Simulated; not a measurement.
# GdBr3 (ReO3 type): the equilibrium volume

At what volume is GdBr3 (ReO3 type) free of pressure? The start comes from a prototype table, not from a measured structure.

Computed with an electronic-structure code (DFT PBE+U (U_eff = 6 eV on Gd 4f), scalar-relativistic, plane waves, PAW, unless a step's input says otherwise).

## (1) The structure to begin with

The structure is cubic, space group Pm-3m (No. 221). Conventional cell: a = 5.796 Å, b = 5.796 Å, c = 5.796 Å, α = 90.00°, β = 90.00°, γ = 90.00°. Gd (site symmetry m-3m) has 6 Br at 2.90 Å in its first shell of neighbours. Br (site symmetry 4/mmm) is surrounded by 2 Gd at 2.90 Å.

As a file:

```xyz
4
Lattice="5.7960 0.0000 0.0000 0.0000 5.7960 0.0000 0.0000 0.0000 5.7960" Properties=species:S:1:pos:R:3 pbc="T T T"
Gd    0.0000    0.0000    0.0000
Br    2.8980    0.0000    0.0000
Br    0.0000    0.0000    2.8980
Br    0.0000    2.8980    0.0000
```

Starting moments: Gd 7.00 μB.

## (2) Seeding the open shells on a coarse mesh

input.yaml

```yaml
crystal:
  lattice:
    - [5.796, 0.0, 0.0]
    - [0.0, 5.796, 0.0]
    - [0.0, 0.0, 5.796]
  atoms:
    - { symbol: Gd, position: [0.0, 0.0, 0.0], spin: 7.0 }
    - { symbol: Br, position: [0.5, 0.0, 0.0] }
    - { symbol: Br, position: [0.0, 0.0, 0.5] }
    - { symbol: Br, position: [0.0, 0.5, 0.0] }
basis:
  ecutwfc: 420
  ecutrho_ratio: 4
kpoints:
  mp_grid: { grid: [3, 3, 3] }
hamiltonian:
  xc: pbe
  hubbard: { sites: [{ species: Gd, l: f, u_eff: 6.0 }] }
scf:
  occupations: { method: gaussian, width: 0.05 }
output:
  forces: true
  stress: true
  eigenvalues: true
  populations: true
  hubbard: { sites: [{ species: Gd, l: f }] }
magnetization:
  spin_polarized: true
```

Run with:

```
$ dft run input.yaml --threads 2 --pin off --max-ram 2662MiB --backend cpu --events-out ev --progress --plain --runs-dir out
```

Log, cut to the lines that bear on the results:

```text
Warning: RAYON_NUM_THREADS=2 ignored (pool sized by the plan → 2); use --threads N
Gd: projections on atomic orbitals take those of the free atom [Kr 4d10] 4f7 5s2 5p6 5d1 6s2, of charge +0.00 (hamiltonian.pseudopotentials.projection_atoms); the dataset's partial waves leave at most 2.5e-4 of an orbital's norm unspanned inside its sphere
Br: projections on atomic orbitals take those of the free atom [Ar 3d10] 4s2 4p5, of charge +0.00 (hamiltonian.pseudopotentials.projection_atoms); the dataset's partial waves leave at most 2.8e-6 of an orbital's norm unspanned inside its sphere
[...]
Pseudopotentials: kind: paw
Pseudopotential: Gd, paw, valence charge 18, recommended cutoff 420 eV (normal), Gd.paw
Pseudopotential: Br, paw, valence charge 7, recommended cutoff 420 eV (normal), Br.paw
Functional definition: PBE
[...]
Crystal: 4 atoms, lattice volume = 194.709 Å³
Basis set: ecut = 420 eV, 3791 PW (Γ), exchange–correlation on 80×80×80 points (8 copies of the dense FFT grid, shifted against one another)
Bands: 28, of which v1, the nominal top of the filled ones, is band 20 counted from 1 (19 counted from 0)
Symmetry: 48 space group operations
Space group: Pm-3m (ITA 221), of the structure as read, at distance tolerance 5.8e-5 Å
Magnetic group: BNS 221.92 (UNI 1594), of the structure as read, at distance tolerance 5.8e-5 Å
k-points: 4 of 27
[...]
Starting moments: Σ|m| = 7 μB on 1 of 4 sites
[...]
Per-site moments (μB) at R_I (Å): [(6.996285205094374, 1.195425), (-0.022495020310558514, 1.195425), (-0.02249502031056131, 1.195425), (-0.022495020310560176, 1.195425)]
Free energy (F): -17688.722632 eV
[...]
E sigma→0 (E₀):  -17688.722632 eV
Fermi energy:    1.446816 eV
[...]
--- Forces (eV/Å), atoms counted from 1 ---
  atom   1  Gd     0.00000000    -0.00000000    -0.00000000
  atom   2  Br     0.00000000    -0.00000000     0.00000000
  atom   3  Br     0.00000000    -0.00000000     0.00000000
  atom   4  Br     0.00000000     0.00000000     0.00000000
[...]
--- Stress (GPa, compression-positive) ---
       -1.648336       0.000000       0.000000
        0.000000      -1.648336       0.000000
        0.000000       0.000000      -1.648336
  P = ⅓ Tr σ = -1.6483 GPa (-16.483 kbar)
--- Band table (eV; the first three rows and the last of 8) ---
[...]
Occupation matrices written to <dir>
--- Löwdin populations: 4 sites ---
  site symbol       q [e]    m [muB]
     0     Gd     17.1884     7.0731
     1     Br      7.2447    -0.0271
     2     Br      7.2447    -0.0271
     3     Br      7.2447    -0.0271
  spilling = 0.001989 (of n_electrons = 39.000000)
--- Occupation matrices: 1 shell (run DFT+U table (all-electron-ortho-atomic); ε = 1.02e-3) ---
  Gd0 f_4F: site group Oh (m-3m)
  Gd0 f_4F up     Tr n = 6.9981  λ = 1.000 1.000 1.000 1.000 1.000 1.000 1.000  [7× z3 0.14 (T1u 0.43) T1u(0.43)]
  Gd0 f_4F dn     Tr n = 0.0366  λ = 0.000 0.003 0.003 0.003 0.009 0.009 0.009  [xyz 1.00 (A2u 1.00) A2u(1.00) | 3× z(x2-y2) 0.33 (T2u 1.00) T2u(1.00) | 3× z3 0.33 (T1u 1.00) T1u(1.00)]
  Tr n, λ and their labels are of the run-group-symmetrised matrices; stabiliser: 48 of 96 elements of G0×{1,Θ} (closed), max defect 3.9e-15 at τ = 2.2e-4
```

Wall time 3.1 s (2 threads of Arm Neoverse V2, shared host); peak memory 0.43 GiB.

Read off: volume 48.677 Å³/atom, pressure -1.65 GPa, mesh gap 2.98 eV, spin moments in the atoms' spheres Gd 7.00 μB.

## (3) The same volume on a finer mesh (PBE+U, 4×4×4 mesh)

Edit input.yaml of step 2 so:

```diff
@@ -14,3 +14,3 @@
 kpoints:
-  mp_grid: { grid: [3, 3, 3] }
+  mp_grid: { grid: [4, 4, 4] }
 hamiltonian:
@@ -20,2 +20,3 @@
   occupations: { method: gaussian, width: 0.05 }
+  lower_state_search: "off"
 output:
@@ -28 +29,7 @@
   spin_polarized: true
+checkpoint:
+  read: start.run
+  write: ck
+  compress: false
+  write_wavefunctions: false
+  write_every: 100000
```

start.run holds the state that an earlier run reached from these same starting moments.

Run with:

```
$ dft run input.yaml --threads 2 --pin off --max-ram 2662MiB --backend cpu --events-out ev --progress --plain --runs-dir out
```

Log, cut to the lines that bear on the results:

```text
Warning: RAYON_NUM_THREADS=2 ignored (pool sized by the plan → 2); use --threads N
Gd: projections on atomic orbitals take those of the free atom [Kr 4d10] 4f7 5s2 5p6 5d1 6s2, of charge +0.00 (hamiltonian.pseudopotentials.projection_atoms); the dataset's partial waves leave at most 2.5e-4 of an orbital's norm unspanned inside its sphere
Br: projections on atomic orbitals take those of the free atom [Ar 3d10] 4s2 4p5, of charge +0.00 (hamiltonian.pseudopotentials.projection_atoms); the dataset's partial waves leave at most 2.8e-6 of an orbital's norm unspanned inside its sphere
[...]
[... 4 set-up lines as earlier in the session ...]
[...]
Crystal: 4 atoms, lattice volume = 194.709 Å³
[...]
       -0.000000      -1.693916       0.000000
       -0.000000       0.000000      -1.693916
  P = ⅓ Tr σ = -1.6939 GPa (-16.939 kbar)
--- Band table (eV; the first three rows and the last of 20) ---
[...]
Occupation matrices written to <dir>
--- Löwdin populations: 4 sites ---
  site symbol       q [e]    m [muB]
     0     Gd     17.1954     7.0769
     1     Br      7.2423    -0.0284
     2     Br      7.2423    -0.0284
     3     Br      7.2423    -0.0284
  spilling = 0.001993 (of n_electrons = 39.000000)
--- Occupation matrices: 1 shell (run DFT+U table (all-electron-ortho-atomic); ε = 4.90e-4) ---
  Gd0 f_4F: site group Oh (m-3m)
  Gd0 f_4F up     Tr n = 6.9981  λ = 1.000 1.000 1.000 1.000 1.000 1.000 1.000  [7× z3 0.14 (T1u 0.43) T1u(0.43)]
  Gd0 f_4F dn     Tr n = 0.0358  λ = 0.000 0.003 0.003 0.003 0.009 0.009 0.009  [xyz 1.00 (A2u 1.00) A2u(1.00) | 3× z(x2-y2) 0.33 (T2u 1.00) T2u(1.00) | 3× z3 0.33 (T1u 1.00) T1u(1.00)]
  Tr n, λ and their labels are of the run-group-symmetrised matrices; stabiliser: 48 of 96 elements of G0×{1,Θ} (closed), max defect 3.9e-15 at τ = 1.0e-4
```

Run time: 3.8 s. Hardware: 2 threads of Arm Neoverse V2, shared host; peak memory 0.49 GiB.

Read off: volume 48.677 Å³/atom, pressure -1.69 GPa, gap on the mesh 2.86 eV, spin moments in the atoms' spheres Gd 7.00 μB.

## (4) Volume 48.127 Å³/atom (PBE+U, 4×4×4 mesh)

input.yaml

```yaml
crystal:
  lattice:
    - [5.7740997097, 0.0, 0.0]
    - [0.0, 5.7740997097, 0.0]
    - [0.0, 0.0, 5.7740997097]
  atoms:
    - { symbol: Gd, position: [0.0, 0.0, 0.0], spin: 7.7 }
    - { symbol: Br, position: [0.5, 0.0, 0.0] }
    - { symbol: Br, position: [0.0, 0.0, 0.5] }
    - { symbol: Br, position: [0.0, 0.5, 0.0] }
basis:
  ecutwfc: 420
  ecutrho_ratio: 4
kpoints:
  mp_grid: { grid: [4, 4, 4] }
hamiltonian:
  xc: pbe
  hubbard:
    sites:
      - { species: Gd, l: f, u_eff: 6.0, starting_ns: start.occupation_matrices }
    ns_hold: { iters: 6 }
scf:
  occupations: { method: gaussian, width: 0.05 }
  lower_state_search: "off"
output:
  forces: true
  stress: true
  eigenvalues: true
  populations: true
  hubbard: { sites: [{ species: Gd, l: f }] }
magnetization:
  spin_polarized: true
```

The open shells start from the occupation matrices of the run at the neighbouring geometry (file start.occupation_matrices).

Run with:

```
$ dft run input.yaml --threads 2 --pin off --max-ram 2662MiB --backend cpu --events-out ev --progress --plain --runs-dir out
```

Log:

```text
Warning: RAYON_NUM_THREADS=2 ignored (pool sized by the plan → 2); use --threads N
Gd: projections on atomic orbitals take those of the free atom [Kr 4d10] 4f7 5s2 5p6 5d1 6s2, of charge +0.00 (hamiltonian.pseudopotentials.projection_atoms); the dataset's partial waves leave at most 2.5e-4 of an orbital's norm unspanned inside its sphere
Br: projections on atomic orbitals take those of the free atom [Ar 3d10] 4s2 4p5, of charge +0.00 (hamiltonian.pseudopotentials.projection_atoms); the dataset's partial waves leave at most 2.8e-6 of an orbital's norm unspanned inside its sphere
hamiltonian.hubbard.sites[].starting_ns: atoms 0 take their starting occupation matrices from start.occupation_matrices, whose run converged (SHA-256 )
Engine: dft, aarch64-unknown-linux-gnu
[... 4 set-up lines as earlier in the session ...]
  parameter kappa = 0.804
  parameter beta = 0.06672455060314922
  exchange = pbe_x(kappa = kappa, mu = beta*pi^2/3)
  correlation = pbe_c(beta = beta)
Crystal: 4 atoms, lattice volume = 192.510 Å³
Basis set: ecut = 420 eV, 3791 PW (Γ), exchange–correlation on 80×80×80 points (8 copies of the dense FFT grid, shifted against one another)
Bands: 29, of which v1, the nominal top of the filled ones, is band 20 counted from 1 (19 counted from 0)
[... 2 set-up lines as earlier in the session ...]
Magnetic group: BNS 221.92 (UNI 1594), of the structure as read, at distance tolerance 5.8e-5 Å
k-points: 10 of 64
Non-local potential: Gd, projectors of the file, l = 0: 3, l = 1: 2, l = 2: 2, l = 3: 3
Non-local potential: Br, projectors of the file, l = 0: 2, l = 1: 2, l = 2: 2
PAW form: soft (Blöchl's): semilocal exchange-correlation on the pseudo side does not see the compensation charge
PAW one-centre angular grid: Gd, 590 points (default); XC on 64 Gauss nodes
PAW one-centre angular grid: Br, 110 points (default); XC on 64 Gauss nodes
Initial density: superposition of atomic densities (chi_scale 0.1, normalization cell, long waves kept (reshape's long-wave potential 0.01 eV rms))
Starting moments: Σ|m| = 7.7 μB on 1 of 4 sites
Initial wavefunctions: pseudopotential atomic-orbital guess
Functional: x = pbe(κ = 0.804, μ = 0.2195149727645171), c = pbe(β = 0.06672455060314922)
SCF iter   1: F=—  HF=-17691.020000 eV  |F-HF|=—  |Δ(HF+E_count)|=         —  Δρ=3.34e-1 (↑1.12e-1 ↓3.34e-1)  dr2=5.06e2  dr2_m=2.64e1  M=0.901 μB ∫|m|=1.244 μB  β_m=0.30  ethr=3.10e-3  ⟨swp⟩=6.5  Hψ=2604  notcnv=0
preconditioner: auto → Resta (q_TF=auto, 2.091 Å⁻¹)  ε∞=4.3  [insulator: Δε(μ)=0.055 eV  Ē_g=8.232 eV  σ=0.050 eV  W_gap=0.54  n_scr=26 (ndim 8)  ℏωp=14.9 eV  f_vac=0.254  D(μ)=3.19/eV (n_scr^D=18)  ε∞_Penn≈4.3]
spin=Collinear: Resta preconditioning applied to the charge; magnetization (m = ρ↑ − ρ↓) channel mixes plain (no charge-response kernel on spin).
SCF iter   2: F=—  HF=-17813.403627 eV  |F-HF|=—  |Δ(HF+E_count)|=    1.22e2  Δρ=3.87e-1 (↑3.87e-1 ↓2.05e-1)  dr2=7.39e2  dr2_m=1.63e1  M=1.282 μB ∫|m|=1.297 μB  β_m=0.30  ethr=3.10e-3  ⟨swp⟩=8.7  Hψ=3068  notcnv=0  defer=41
SCF iter   3: F=—  HF=-17692.236497 eV  |F-HF|=—  |Δ(HF+E_count)|=    1.21e2  Δρ=1.88e-1 (↑9.67e-2 ↓1.88e-1)  dr2=1.70e1  dr2_m=3.53e1  M=7.000 μB ∫|m|=7.127 μB  β_m=1.00  ethr=3.10e-3  ⟨swp⟩=5.2  Hψ=2018  notcnv=0  defer=49
SCF iter   4: F=—  HF=-17680.385530 eV  |F-HF|=—  |Δ(HF+E_count)|=    1.19e1  Δρ=4.84e-2 (↑1.36e-2 ↓4.84e-2)  dr2=7.03e0  dr2_m=6.49e-1  M=7.000 μB ∫|m|=7.203 μB  β_m=1.00  ethr=3.10e-3  ⟨swp⟩=5.0  Hψ=1864  notcnv=0  defer=50
SCF iter   5: F=—  HF=-17682.722287 eV  |F-HF|=—  |Δ(HF+E_count)|=    2.34e0  Δρ=1.95e-2 (↑1.15e-2 ↓1.95e-2)  dr2=1.97e0  dr2_m=3.52e-2  M=7.000 μB ∫|m|=7.181 μB  β_m=0.30  ethr=3.10e-3  ⟨swp⟩=4.3  Hψ=1649  notcnv=0  defer=36
Mixer restart at iter 5: flushing history
spin-set hold released at iteration 5 (site moments contracting): the magnetisation degrees of freedom join the quasi-Newton model from the next iteration; the mixer history was flushed
SCF iter   6: F=—  HF=-17685.850141 eV  |F-HF|=—  |Δ(HF+E_count)|=    3.13e0  Δρ=1.12e-2 (↑5.44e-3 ↓1.12e-2)  dr2=5.54e-1  dr2_m=2.33e-2  M=7.000 μB ∫|m|=7.178 μB  β_m=0.65  ethr=3.10e-3  ⟨swp⟩=3.1  Hψ=1253  notcnv=0  defer=33
SCF iter   7: F=—  HF=-17689.020296 eV  |F-HF|=—  |Δ(HF+E_count)|=    3.17e0  Δρ=1.01e-2 (↑1.01e-2 ↓2.21e-3)  dr2=2.41e-1  dr2_m=2.80e-2  M=7.000 μB ∫|m|=7.152 μB  β_m=0.65  ethr=1.42e-3  ⟨swp⟩=3.6  Hψ=1412  notcnv=0  defer=33
Mixer restart at iter 7: flushing history
SCF iter   8: F=—  HF=-17688.766458 eV  |F-HF|=—  |Δ(HF+E_count)|=         —  Δρ=1.26e-3 (↑1.26e-3 ↓7.74e-4)  dr2=2.74e-3  dr2_m=8.90e-4  M=7.000 μB ∫|m|=7.157 μB  β_m=0.65  ethr=6.19e-4  ⟨swp⟩=4.1  Hψ=1465  notcnv=0  defer=36
SCF iter   9: F=—  HF=-17688.767236 eV  |F-HF|=—  |Δ(HF+E_count)|=   7.78e-4  Δρ=3.89e-4 (↑3.22e-4 ↓3.89e-4)  dr2=5.19e-4  dr2_m=9.88e-5  M=7.000 μB ∫|m|=7.157 μB  β_m=0.78  ethr=7.02e-6  ⟨swp⟩=2.1  Hψ=1020  notcnv=0  defer=36
SCF iter  10: F=—  HF=-17688.767709 eV  |F-HF|=—  |Δ(HF+E_count)|=   4.73e-4  Δρ=1.83e-4 (↑1.83e-4 ↓7.30e-5)  dr2=1.73e-4  dr2_m=1.32e-5  M=7.000 μB ∫|m|=7.156 μB  β_m=0.67  ethr=1.33e-6  ⟨swp⟩=2.0  Hψ=898  notcnv=0  defer=36
SCF iter  11: F=—  HF=-17688.767676 eV  |F-HF|=—  |Δ(HF+E_count)|=   3.34e-5  Δρ=4.35e-5 (↑4.17e-5 ↓4.35e-5)  dr2=5.56e-5  dr2_m=2.83e-8  M=7.000 μB ∫|m|=7.156 μB  β_m=0.84  ethr=4.43e-7  ⟨swp⟩=2.0  Hψ=952  notcnv=0  defer=36
SCF iter  12: F=—  HF=-17688.767628 eV  |F-HF|=—  |Δ(HF+E_count)|=   4.78e-5  Δρ=1.64e-5 (↑1.64e-5 ↓1.34e-5)  dr2=3.30e-6  dr2_m=1.89e-7  M=7.000 μB ∫|m|=7.156 μB  β_m=0.92  ethr=1.43e-7  ⟨swp⟩=2.1  Hψ=701  notcnv=0  defer=36
SCF iter  13: F=—  HF=-17688.767616 eV  |F-HF|=—  |Δ(HF+E_count)|=   1.22e-5  Δρ=3.57e-6 (↑2.50e-6 ↓3.57e-6)  dr2=1.02e-7  dr2_m=3.95e-9  M=7.000 μB ∫|m|=7.156 μB  β_m=0.96  ethr=8.47e-9  ⟨swp⟩=2.0  Hψ=898  notcnv=0  defer=36
SCF iter  14: F=-17688.767615 eV  HF=-17688.767615 eV  |F-HF|=5.70e-9  |Δ(HF+E_count)|=   5.20e-7  Δρ=6.08e-7 (↑5.21e-7 ↓6.08e-7)  dr2=2.71e-9  dr2_m=2.17e-11  M=7.000 μB ∫|m|=7.156 μB  ethr=2.56e-10  ⟨swp⟩=12.9  Hψ=2850  notcnv=0
SCF 1 converged in 14 iterations: F = -17688.767615 eV  dr2 = 2.71e-9
SCF converged after 14 iterations
Magnetization: 7.0000 μB (23.0000 up, 16.0000 down)
Absolute magnetization: 7.1560 μB (∫|ρ↑−ρ↓|, with the PAW one-centre terms)
Spin contamination: 0.0102 ħ² per cell (⟨S²⟩ above its minimum at these occupations)
Per-site moments (μB) at R_I (Å): [(6.996408832997019, 1.190908065125625), (-0.02309489870456614, 1.190908065125625), (-0.023094898704565214, 1.190908065125625), (-0.023094898704564205, 1.190908065125625)]
Free energy (F): -17688.767615 eV
Harris-Foulkes:  -17688.767615 eV  (|F-HF|=5.70e-9)
Internal energy: -17688.767615 eV  (E = F + TS)
E sigma→0 (E₀):  -17688.767615 eV
Fermi energy:    1.599785 eV
--- Per-component energies (eV) ---
  E_band       = -360.017894
  E_kinetic    = 798.481117
  E_local      = -4664.982761  (includes V_loc(G=0)·N_el)
  E_nonlocal   = 497.260189
  E_hartree    = 1864.361953
  E_xc         = -1025.863978
  E_vxc        = -562.077205  (∫ρ·V_xc dr)
  E_hubbard    = 0.114112  (on-site DFT+U / exact-exchange correction)
  E_vhub       = -20.875066  (the Hubbard potential's part of the band-sum identity)
  E_paw        = -13187.818372  (= ΣΔE_a)
  E_vpaw       = -136.550076  (= ΣTr[D̂ρ^β])
  E_aug_tail   = -0.000000  (compensation charges beyond the density's cutoff)
  E_ewald      = -1970.319874
  E_smearing   = -0.000000  (= −TS)
  E_closure    = 0.000000  (closes the sum)
  Σ components = -17688.767615   (vs F -17688.767615, Δ=0.00e0)
--- Specified on-site occupations, and those of the state reported ---
  electrons in the specified blocks: 7.0339 specified, 7.0344 found
  site 0 (l=f) ↓: largest change of an orbital's occupation 0.0001; electrons 0.0358 specified, 0.0364 found; spectral distance 0.0002
  site 0 (l=f) ↑: largest change of an orbital's occupation 0.0000; electrons 6.9981 specified, 6.9981 found; spectral distance 0.0000
--- Forces (eV/Å), atoms counted from 1 ---
  atom   1  Gd     0.00000000     0.00000000     0.00000000
  atom   2  Br    -0.00000000    -0.00000000     0.00000000
  atom   3  Br     0.00000000     0.00000000    -0.00000000
  atom   4  Br     0.00000000     0.00000000     0.00000000
  max |Σ_I F_I| component: 1.21e-29 eV/Å
--- Stress (GPa, compression-positive) ---
       -1.455575      -0.000000       0.000000
       -0.000000      -1.455575       0.000000
        0.000000       0.000000      -1.455575
  P = ⅓ Tr σ = -1.4556 GPa (-14.556 kbar)
--- Band table (eV; the first three rows and the last of 20) ---
  k-point 0 ↑: bands = ["-44.7114", "-21.9985", "-21.9985", "-21.9985", "-13.0396", "-12.7833", "-12.7833", "-7.4206", "-7.4206", "-7.4206", "-7.3997", "-7.3997", "-7.3997", "-7.3968", "-1.6745", "-1.6745", "-1.6745", "-0.3244", "-0.3244", "-0.3244", "-0.2439", "-0.2439", "-0.2439", "3.0351", "3.0351", "3.0351", "4.0496", "4.0496", "4.5563"]
[... 3 lines left out ...]
Occupation matrices written to <dir>
--- Löwdin populations: 4 sites ---
  site symbol       q [e]    m [muB]
     0     Gd     17.2129     7.0758
     1     Br      7.2365    -0.0280
     2     Br      7.2365    -0.0280
     3     Br      7.2365    -0.0280
  spilling = 0.001986 (of n_electrons = 39.000000)
--- Occupation matrices: 1 shell (run DFT+U table (all-electron-ortho-atomic); ε = 2.87e-4) ---
  Gd0 f_4F: site group Oh (m-3m)
  Gd0 f_4F up     Tr n = 6.9981  λ = 1.000 1.000 1.000 1.000 1.000 1.000 1.000  [7× z3 0.14 (T1u 0.43) T1u(0.43)]
  Gd0 f_4F dn     Tr n = 0.0364  λ = 0.000 0.003 0.003 0.003 0.009 0.009 0.009  [xyz 1.00 (A2u 1.00) A2u(1.00) | 3× z(x2-y2) 0.33 (T2u 1.00) T2u(1.00) | 3× z3 0.33 (T1u 1.00) T1u(1.00)]
  specified occupation → Gd0 f_4F up: matrix, ‖Δ‖_F = 0.0000, Tr Δ = -0.0000, displaced = 0.0000, d_λ = 0.0000; orbital distance = 0.0000
  specified occupation → Gd0 f_4F dn: matrix, ‖Δ‖_F = 0.0002, Tr Δ = -0.0005, displaced = 0.0003, d_λ = 0.0002; orbital distance = 0.0000
  Tr n, λ and their labels are of the run-group-symmetrised matrices; stabiliser: 48 of 96 elements of G0×{1,Θ} (closed), max defect 4.2e-15 at τ = 6.1e-5
```

Run time: 7.1 s. Hardware: 2 threads of Arm Neoverse V2, shared host; peak memory 0.5 GiB.

This gives: volume 48.127 Å³/atom, pressure -1.46 GPa, gap on the mesh 2.87 eV, spin moments in the atoms' spheres Gd 7.00 μB.

(Continued in part 2 of 2.)
